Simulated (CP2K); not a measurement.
# CH6O2S2Si (SMILES OC[SiH](O)SS), step by step

Aim: a structure relaxation (singlet CH6O2S2Si, GFN1-xTB), then energy and gradient (doublet CH6O2S2Si−, GFN1-xTB), then a geometry optimisation (doublet CH6O2S2Si−, GFN1-xTB), then energy and gradient (singlet CH6O2S2Si, GFN1-xTB) of CH6O2S2Si. 

The calculation is run with CP2K 2026.2.

3 further runs of the same task are left out: 1 that didn't finish, 2 set aside as unsound or not needed.

### Step 1. The molecule

CH6O2S2Si: 12 atoms, total charge 0, spin state singlet. As SMILES, `OC[SiH](O)SS`. Geometry: a rough force-field guess. This is one conformer, not always the lowest. The run starts from this shape.

Bond lengths: O1–C2 1.377 Å, C2–Si3 1.855 Å, Si3–O4 1.653 Å, Si3–S5 2.157 Å, S5–S6 2.041 Å, O1–H7 1.018 Å, C2–H8 1.117 Å, C2–H9 1.072 Å, Si3–H10 1.498 Å, O4–H11 1.045 Å, S6–H12 1.367 Å. Some angles: O1–C2–Si3 116.2°, C2–Si3–O4 116.2°, C2–Si3–S5 108.4°, O4–Si3–S5 105.2°, Si3–S5–S6 100.6°, O1–C2–H8 109.7°, O1–C2–H9 105.6°, Si3–C2–H8 108.0°, Si3–C2–H9 106.9°, C2–O1–H7 108.3°.

### Step 2. A geometry optimisation at GFN1-xTB (run 1)

run.inp

```
&global
   project run
   run_type GEO_OPT
   print_level LOW
&end global

# ionic moves
&motion
   &geo_opt
      optimizer BFGS
      max_iter 100
      max_force 4.5E-04
      rms_force 3.0E-04
   &end geo_opt
   &print
      &trajectory
         &each
            geo_opt 1
         &end each
      &end trajectory
      &forces ON
         &each
            geo_opt 1
         &end each
      &end forces
      &restart OFF
      &end restart
      &restart_history OFF
      &end restart_history
   &end print
&end motion

&force_eval
   method QS
   &dft
      # Quickstep
      &qs
         method XTB
         eps_default 1.0E-10
         &xtb
            gfn_type 1
            check_atomic_charges F
         &end xtb
      &end qs
      # isolated system
      &poisson
         periodic NONE
         poisson_solver ANALYTIC
      &end poisson
      # self-consistent field
      &scf
         scf_guess ATOMIC
         eps_scf 1.0E-06
         max_scf 100
         added_mos 8
         &diagonalization
            algorithm STANDARD
         &end diagonalization
         &mixing
            method BROYDEN_MIXING
            alpha 0.4
            nbuffer 8
         &end mixing
      &end scf
      &print
         &moments
            periodic F
            reference COM
            max_moment 1
         &end moments
         &mulliken OFF
         &end mulliken
         &hirshfeld OFF
         &end hirshfeld
      &end print
   &end dft
   &subsys
      &cell
         abc 13.2 11.6 12.1
         periodic NONE
      &end cell
      &coord
         UNIT bohr
         O     -4.1216817     0.1012893    -0.4059132
         C     -2.0048104    -1.2060232    -1.1708743
         Si     0.7987872    -0.9733979     0.9193518
         O      0.4127162    -1.9496304     3.8610884
         S      1.8572228     2.9513743     1.2252984
         S      3.3567205     3.5564646    -2.2754192
         H     -3.7796412     1.9830786    -0.6171846
         H     -1.4348690    -0.5718311    -3.1017965
         H     -2.5528310    -3.1560316    -1.2047004
         H      3.0407583    -2.3997632    -0.0540462
         H     -1.1943069    -1.1837244     4.7165674
         H      5.7674441     2.7438823    -1.8281211
      &end coord
      &topology
         &center_coordinates
         &end center_coordinates
      &end topology
   &end subsys
&end force_eval
```

Started as:

```bash
$ OMP_NUM_THREADS=1 cp2k.psmp -i run.inp -o run.out
```

Log:

```text
CP2K| version string:                                       CP2K version 2026.2
 CP2K| Input file name                                                   run.inp

 GLOBAL| Basis set file name                                           BASIS_SET
 GLOBAL| Potential file name                                           POTENTIAL
 GLOBAL| Coordinate file name                                      __STD_INPUT__
 GLOBAL| Method name                                                        CP2K
 GLOBAL| Project name                                                        run
 GLOBAL| Run type                                                        GEO_OPT
 GLOBAL| FFT library                                                       FFTW3
 GLOBAL| Diagonalization library                                       ScaLAPACK
 GLOBAL| Global print level                                                  LOW
 GLOBAL| Total number of message passing processes                             1
 GLOBAL| Number of threads for this process                                    1
 GLOBAL| CPU model name            Intel(R) Xeon(R) Platinum 8375C CPU @ 2.90GHz

 GENERATE|  Preliminary Number of Bonds generated:                             0
 GENERATE|  Achieved consistency in connectivity generation.

 TOTAL NUMBERS AND MAXIMUM NUMBERS

  Total number of            - Atomic kinds:                                   5
                             - Atoms:                                         12
                             - Shell sets:                                    27
                             - Shells:                                        27
                             - Primitive Cartesian functions:                186
                             - Cartesian basis functions:                     54
                             - Spherical basis functions:                     51

  Maximum angular momentum of the orbital basis functions:                     2

 SCF PARAMETERS         Density guess:                                    ATOMIC
                        --------------------------------------------------------
                        max_scf:                                             100
                        max_scf_history:                                       0
                        max_diis:                                              4
                        --------------------------------------------------------
                        eps_scf:                                        1.00E-06
                        eps_scf_history:                                0.00E+00
                        eps_diis:                                       1.00E-01
                        eps_eigval:                                     1.00E-05
                        --------------------------------------------------------
                        level_shift [a.u.]:                             0.000000
                        added MOs                                         8    0
                        --------------------------------------------------------
                        Mixing method:                            BROYDEN_MIXING
                                                charge density mixing in g-space
                        --------------------------------------------------------
                        No outer SCF

 BFGS| Use rational function optimization for step estimation:                NO
 BFGS| Use model Hessian for initial guess:                                  YES
 BFGS| Restart Hessian:                                                       NO
 BFGS| Trust radius:                                                       0.472

 *******************************************************************************
 ***                     STARTING GEOMETRY OPTIMIZATION                      ***
 ***                                   BFGS                                  ***
 *******************************************************************************

 Extrapolation method: initial_guess

 Number of electrons:                                                         38
 Number of occupied orbitals:                                                 19
 Number of molecular orbitals:                                                27

 Number of orbital functions:                                                 51
 Number of independent orbital functions:                                     51

 SCF WAVEFUNCTION OPTIMIZATION

  Step     Update method      Time    Convergence         Total energy    Change
  ------------------------------------------------------------------------------
     1 NoMix/Diag. 0.40E+00    0.0     0.66403437       -23.8988887483 -2.39E+01
     2 Mixing/Diag.0.40E+00    0.0     0.68851972       -23.3547139465  5.44E-01
     3 Broy./Diag. 0.40E+00    0.0     1.46438846       -23.5645401371 -2.10E-01
     4 Broy./Diag. 0.40E+00    0.0     1.36979379       -19.3684727560  4.20E+00
     5 Broy./Diag. 0.40E+00    0.0     0.22164559       -23.5746898439 -4.21E+00
     6 Broy./Diag. 0.40E+00    0.0     0.42989626       -23.5162086574  5.85E-02
     7 Broy./Diag. 0.40E+00    0.0     0.01242362       -23.7225319105 -2.06E-01
[... 69 lines left out ...]
 TB_DIPOLE| Ref. Point [Bohr]      12.39467150      11.70677937      10.84517784
[... 75 lines left out ...]
 TB_DIPOLE| Dipole type                                             non-periodic
[... 33 lines left out ...]
 OPT| RMS gradient is converged                                               NO
[... 63 lines left out ...]
 TB_DIPOLE| Derivative [a.u.]       0.00000000       0.00000000       0.00000000
[... 80 lines left out ...]
  Repulsive potential energy:                                   0.13644328787979
[... 32 lines left out ...]
 OPT| Convergence limit for RMS step size                           0.0015000000
[... 66 lines left out ...]
  Total energy:                                               -24.11095000792469
[... 34 lines left out ...]
 OPT| Convergence limit for RMS gradient                            0.0003000000
[... 63 lines left out ...]
 TB_DIPOLE| Moment [Debye]          1.63225261       0.27386220       0.16232669
[... 81 lines left out ...]
  Core Hamiltonian energy:                                    -24.32773771426568
[... 30 lines left out ...]
 OPT| Maximum step size is converged                                          NO
[... 66 lines left out ...]
  Dispersion energy:                                           -0.00560660967729
[... 34 lines left out ...]
 OPT| Maximum gradient is converged                                           NO
[... 65 lines left out ...]
 TB_DIPOLE| Moment [a.u.]           0.67224240       0.06480981       0.07964740
[... 91 lines left out ...]
  *** SCF run converged in    38 steps ***
[... 31 lines left out ...]
 OPT| Convergence limit for maximum step size                       0.0030000000
[... 68 lines left out ...]
  DFTB3 3rd order energy:                                       0.00276696428497
[... 34 lines left out ...]
 OPT| Convergence limit for maximum gradient                        0.0004500000
[... 69 lines left out ...]
 TB_DIPOLE| Ref. Point [Bohr]      12.37522806      11.75237273      10.76582131
[... 51 lines left out ...]
  Step     Update method      Time    Convergence         Total energy    Change
[... 52 lines left out ...]
 OPT| Total energy [hartree]                                      -24.1148976403
[... 79 lines left out ...]
  Repulsive potential energy:                                   0.13954294305620
[... 32 lines left out ...]
 OPT| Convergence limit for RMS step size                           0.0015000000
[... 63 lines left out ...]
  Total energy:                                               -24.11555017940102
[... 34 lines left out ...]
 OPT| Convergence limit for RMS gradient                            0.0003000000
[... 83 lines left out ...]
 TB_DIPOLE| Moment [Debye]          2.32673877       0.07602636       0.34698217
[... 78 lines left out ...]
  Core Hamiltonian energy:                                    -24.33169581789507
[... 30 lines left out ...]
 OPT| Maximum step size is converged                                          NO
[... 60 lines left out ...]
  Dispersion energy:                                           -0.00574674131175
[... 34 lines left out ...]
 OPT| Maximum gradient is converged                                           NO
[... 70 lines left out ...]
 TB_DIPOLE| Moment [a.u.]           0.93236306       0.03443776       0.16946868
[... 89 lines left out ...]
  *** SCF run converged in    36 steps ***
[... 31 lines left out ...]
 OPT| Convergence limit for maximum step size                       0.0030000000
[... 69 lines left out ...]
  DFTB3 3rd order energy:                                       0.00275758057993
[... 34 lines left out ...]
 OPT| Convergence limit for maximum gradient                        0.0004500000
[... 76 lines left out ...]
 TB_DIPOLE| Ref. Point [Bohr]      12.31168216      11.75222205      10.77569686
[... 51 lines left out ...]
  Step     Update method      Time    Convergence         Total energy    Change
[... 65 lines left out ...]
 OPT| Total energy [hartree]                                      -24.1157111014
[... 77 lines left out ...]
  Electronic energy:                                            0.07995392675694
[... 32 lines left out ...]
 OPT| RMS step size is converged                                             YES
[... 74 lines left out ...]
 TB_DIPOLE| Dipole type                                             non-periodic
[... 33 lines left out ...]
 OPT| RMS gradient is converged                                              YES
[... 3 lines left out ...]
 *******************************************************************************
 ***                    GEOMETRY OPTIMIZATION COMPLETED                      ***
 *******************************************************************************

 write_final_structure: Optimization converged, writing XYZ file gladly:
  run-FINAL-1_27.xyz

 write_final_structure: Optimization converged, writing CIF file gladly:
  run-FINAL-1_27.cif

 write_final_structure: Done!

                    Reevaluating energy at the minimum

 Extrapolation method: ASPC

 Number of electrons:                                                         38
 Number of occupied orbitals:                                                 19
 Number of molecular orbitals:                                                27

 Number of orbital functions:                                                 51
 Number of independent orbital functions:                                     51

 SCF WAVEFUNCTION OPTIMIZATION

  Step     Update method      Time    Convergence         Total energy    Change
  ------------------------------------------------------------------------------
     1 NoMix/Diag. 0.40E+00    0.0     0.00083682       -24.1157120117 -2.41E+01
     2 Mixing/Diag.0.40E+00    0.0     0.43811833       -24.1212286730 -5.52E-03
     3 Broy./Diag. 0.40E+00    0.0     0.42989088       -24.1468287427 -2.56E-02
     4 Broy./Diag. 0.40E+00    0.0     0.00617259       -24.1230147561  2.38E-02
     5 Broy./Diag. 0.40E+00    0.0     0.00260160       -24.1190626754  3.95E-03
     6 Broy./Diag. 0.40E+00    0.0     0.00409119       -24.1182426263  8.20E-04
     7 Broy./Diag. 0.40E+00    0.0     0.00276524       -24.1170991214  1.14E-03
     8 Broy./Diag. 0.40E+00    0.0     0.00127596       -24.1162394699  8.60E-04
     9 Broy./Diag. 0.40E+00    0.0     0.00184657       -24.1158470595  3.92E-04
    10 Broy./Diag. 0.40E+00    0.0     0.00005156       -24.1157785711  6.85E-05
    11 Broy./Diag. 0.40E+00    0.0     0.00038979       -24.1157031196  7.55E-05
    12 Broy./Diag. 0.40E+00    0.0     0.00006595       -24.1157084627 -5.34E-06
    13 Broy./Diag. 0.40E+00    0.0     0.00015913       -24.1156934164  1.50E-05
    14 Broy./Diag. 0.40E+00    0.0     0.00001777       -24.1157235723 -3.02E-05
    15 Broy./Diag. 0.40E+00    0.0     0.00005235       -24.1157168818  6.69E-06
    16 Broy./Diag. 0.40E+00    0.0     0.00000846       -24.1157116489  5.23E-06
    17 Broy./Diag. 0.40E+00    0.0     0.00001789       -24.1157124649 -8.16E-07
    18 Broy./Diag. 0.40E+00    0.0     0.00000288       -24.1157166058 -4.14E-06
    19 Broy./Diag. 0.40E+00    0.0     0.00000468       -24.1157166014  4.42E-09
    20 Broy./Diag. 0.40E+00    0.0     0.00000134       -24.1157144758  2.13E-06
    21 Broy./Diag. 0.40E+00    0.0     0.00000361       -24.1157143655  1.10E-07
    22 Broy./Diag. 0.40E+00    0.0     0.00000519       -24.1157140807  2.85E-07
    23 Broy./Diag. 0.40E+00    0.0     0.00000571       -24.1157145222 -4.41E-07
    24 Broy./Diag. 0.40E+00    0.0     0.00000337       -24.1157130705  1.45E-06
    25 Broy./Diag. 0.40E+00    0.0     0.00001088       -24.1157141865 -1.12E-06
    26 Broy./Diag. 0.40E+00    0.0     0.00000159       -24.1157143285 -1.42E-07
    27 Broy./Diag. 0.40E+00    0.0     0.00000374       -24.1157137405  5.88E-07
    28 Broy./Diag. 0.40E+00    0.0     0.00000091       -24.1157135092  2.31E-07

  *** SCF run converged in    28 steps ***

  Core Hamiltonian energy:                                    -24.33174858387086
  Repulsive potential energy:                                   0.13907683620175
  Electronic energy:                                            0.07995529872342
  DFTB3 3rd order energy:                                       0.00275638224003
  Dispersion energy:                                           -0.00575344247459
  Correction for halogen bonding:                               0.00000000000000

  Total energy:                                               -24.11571350918025

 TB_DIPOLE| Dipole type                                             non-periodic
 TB_DIPOLE| Ref. Point [Bohr]      12.31101590      11.75567672      10.77519825
 TB_DIPOLE| Moment [a.u.]           0.92979075       0.01300543       0.16497609
 TB_DIPOLE| Moment [Debye]          2.36329214       0.03305651       0.41932736
 TB_DIPOLE| Derivative [a.u.]       0.00000000       0.00000000       0.00000000

 ENERGY| Total FORCE_EVAL ( QS ) energy [hartree]            -24.115713509180246

 MEMORY| Estimated peak process memory [MiB]                                 202

 -------------------------------------------------------------------------------
 -                                                                             -
 -                                T I M I N G                                  -
 -                                                                             -
 -------------------------------------------------------------------------------
 SUBROUTINE                       CALLS  ASD         SELF TIME        TOTAL TIME
                                MAXIMUM       AVERAGE  MAXIMUM  AVERAGE  MAXIMUM
 CP2K                                 1  1.0    0.007    0.007    2.214    2.214
 cp_geo_opt                           1  2.0    0.000    0.000    2.138    2.138
 geoopt_bfgs                          1  3.0    0.005    0.005    2.138    2.138
 cp_eval_at                          29  4.0    0.004    0.004    2.106    2.106
 qs_forces                           28  5.0    0.003    0.003    2.039    2.039
 qs_energies                         29  6.0    0.002    0.002    2.009    2.009
 scf_env_do_scf                      29  7.0    0.001    0.001    1.797    1.797
 scf_env_do_scf_inner_loop          953  8.0    0.044    0.044    1.795    1.795
 qs_scf_new_mos                     953  9.0    0.009    0.009    1.421    1.421
 cp_dbcsr_plus_fm_fm_t             1010 10.9    0.010    0.010    0.746    0.746
 calculate_dm_sparse                982 10.0    0.005    0.005    0.735    0.735
 dbcsr_multiply_generic            1112 11.9    0.033    0.033    0.592    0.592
 eigensolver                        954 10.0    0.037    0.037    0.487    0.487
 cp_fm_syevd                        982 10.8    0.004    0.004    0.378    0.378
 make_m2s                          2224 12.9    0.019    0.019    0.311    0.311
 -------------------------------------------------------------------------------

 -------------------------------------------------------------------------------
```

It took 3.3 s on 1 thread of Intel Xeon Platinum 8375C at 2.90GHz (Ice Lake), shared host; peak memory 0.19 GiB.

The path in brief:

| step | energy from the first frame kept (eV) | largest force (eV/Å) |
| --- | --- | --- |
| 1 | 0.0000 | 1.6640 |
| 3 | -0.2498 | 0.7381 |
| 5 | -0.3336 | 0.5408 |
| 7 | -0.3678 | 0.1903 |
| 9 | -0.3857 | 0.2767 |
| 11 | -0.4052 | 0.2454 |
| 13 | -0.4168 | 0.1796 |
| 15 | -0.4246 | 0.1900 |
| 17 | -0.4291 | 0.1495 |
| 19 | -0.4313 | 0.0842 |
| 21 | -0.4325 | 0.0988 |
| 23 | -0.4331 | 0.0469 |
| 25 | -0.4335 | 0.0194 |
| 27 | -0.4335 | 0.0163 |
| 28 | -0.4336 | 0.0163 |

After the run. Bond lengths: O1–C2 1.447 Å, C2–Si3 1.939 Å, Si3–O4 1.612 Å, Si3–S5 2.124 Å, S5–S6 2.101 Å, O1–H7 0.967 Å, C2–H8 1.103 Å, C2–H9 1.099 Å, Si3–H10 1.447 Å, O4–H11 0.947 Å, S6–H12 1.329 Å. Some angles: O1–C2–Si3 104.2°, C2–Si3–O4 106.0°, C2–Si3–S5 110.0°, O4–Si3–S5 109.2°, Si3–S5–S6 81.7°, O1–C2–H8 109.2°, O1–C2–H9 104.9°, Si3–C2–H8 118.8°, Si3–C2–H9 113.6°, C2–O1–H7 108.8°.

(Continued in part 2 of 3.)
